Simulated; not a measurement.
# Two self-consistent states of NiCl2, rutile type

Aim: solve NiCl2, rutile type (a structure type of another compound, with these elements put in) from each of its saved states, at one geometry and mesh, and see which is lowest and how they differ.

Program: an electronic-structure code. Level of theory: DFT, r2SCAN, plane waves, PAW. These are calculated values, not measurements.

**1. The system as given**

The structure is tetragonal, space group P4_2/mnm (No. 136). Conventional cell: a = 5.553 Å, b = 5.553 Å, c = 3.651 Å, α = 90.00°, β = 90.00°, γ = 90.00°. Around Ni (site symmetry mmm) lie 6 Cl at 2.39 Å. Cl (site symmetry m2m) has 3 Ni at 2.39 Å as nearest neighbours.

The coordinates stand in the input below.

The states: A, Ni1 up, Ni2 up (collinear spin); B, Ni1 up, Ni2 down (collinear spin). Each run reads its own saved solution as saved_state.

**2. State A: the run**

input.yaml

```yaml
crystal:
  lattice:
    - [5.5534221, 0.0, 0.0]
    - [0.0, 5.5534221, 0.0]
    - [0.0, 0.0, 3.65055133]
  atoms:
    - { symbol: Ni, position: [0.0, 0.0, 0.0], spin: 2.0 }
    - { symbol: Ni, position: [0.5, 0.5, 0.5], spin: 2.0 }
    - { symbol: Cl, position: [0.304, 0.304, 0.0] }
    - { symbol: Cl, position: [0.696, 0.696, 0.0] }
    - { symbol: Cl, position: [0.804, 0.196, 0.5] }
    - { symbol: Cl, position: [0.196, 0.804, 0.5] }
kpoints:
  mp_grid: { grid: [4, 4, 7], shift: [0, 0, 0] }
magnetization:
  spin_polarized: true
scf:
  occupations: { method: gaussian, width: 0.0445 }
  lower_state_search: "off"
  max_iter: 200
hamiltonian:
  pseudopotentials: { kind: paw }
  xc: r2scan
basis:
  ecutwfc: 500
  fft_grid_basis: typed
output:
  forces: true
  stress: true
  eigenvalues: true
  bader: true
  populations: true
  elf: true
  write_potential: true
  volumetric_format: npy
  dos:
    e_range: [-12, 8]
    de: 0.05
    projected: { site_lists: { Cl: [Cl], Ni: [Ni] } }
checkpoint:
  read: saved_state
```

**4. State B: the run**

Changes to input.yaml since step 2:

```diff
@@ -7,3 +7,3 @@
     - { symbol: Ni, position: [0.0, 0.0, 0.0], spin: 2.0 }
-    - { symbol: Ni, position: [0.5, 0.5, 0.5], spin: 2.0 }
+    - { symbol: Ni, position: [0.5, 0.5, 0.5], spin: -2.0 }
     - { symbol: Cl, position: [0.304, 0.304, 0.0] }
@@ -14,2 +14,16 @@
   mp_grid: { grid: [4, 4, 7], shift: [0, 0, 0] }
+  band_path:
+    path:
+      - [0.0, 0.0, 0.0]
+      - [0.0, 0.5, 0.0]
+      - [0.5, 0.5, 0.0]
+      - [0.0, 0.0, 0.0]
+      - [0.0, 0.0, 0.5]
+      - [0.0, 0.5, 0.5]
+      - [0.5, 0.5, 0.5]
+      - [0.0, 0.0, 0.5]
+      - [0.0, 0.5, 0.0]
+      - [0.0, 0.5, 0.5]
+      - [0.5, 0.5, 0.0]
+    npoints: 6
 magnetization:
```

(Steps that only read results are left out.)

Before running it: what results should come out? Wanted: for each run, free energy; largest site moment; size of the net moment; gap; pressure; largest force.

**Answer**, as computed:

| state | free energy (meV/atom) | largest site moment (μB) | size of the net moment (μB/cell) | gap (eV) | pressure (GPa) | largest force (eV/Å) | SCF cycles |
| --- | --- | --- | --- | --- | --- | --- | --- |
| A | 25.7 | 1.64 | 4.00 | 1.32 | 1.4 | 0.05 | 13 |
| B | 0.0 | 1.55 | 0.00 | 1.83 | 0.8 | 0.05 | 13 |

What this shows: State B lies lowest, 25.7 meV per atom under state A. At the same volume their pressures differ by 0.7 GPa. Every run converged, so convergence alone does not show that a state is the lowest.

Limits of this run: gaps of Fe, Co and Ni magnets come out low on these datasets.

Run times: of two timed runs behind this (inputs of 6 atoms), the shorter took 2.8 min of wall time and the longer 3.6 min, on one thread (processor not recorded). The program was a development build.
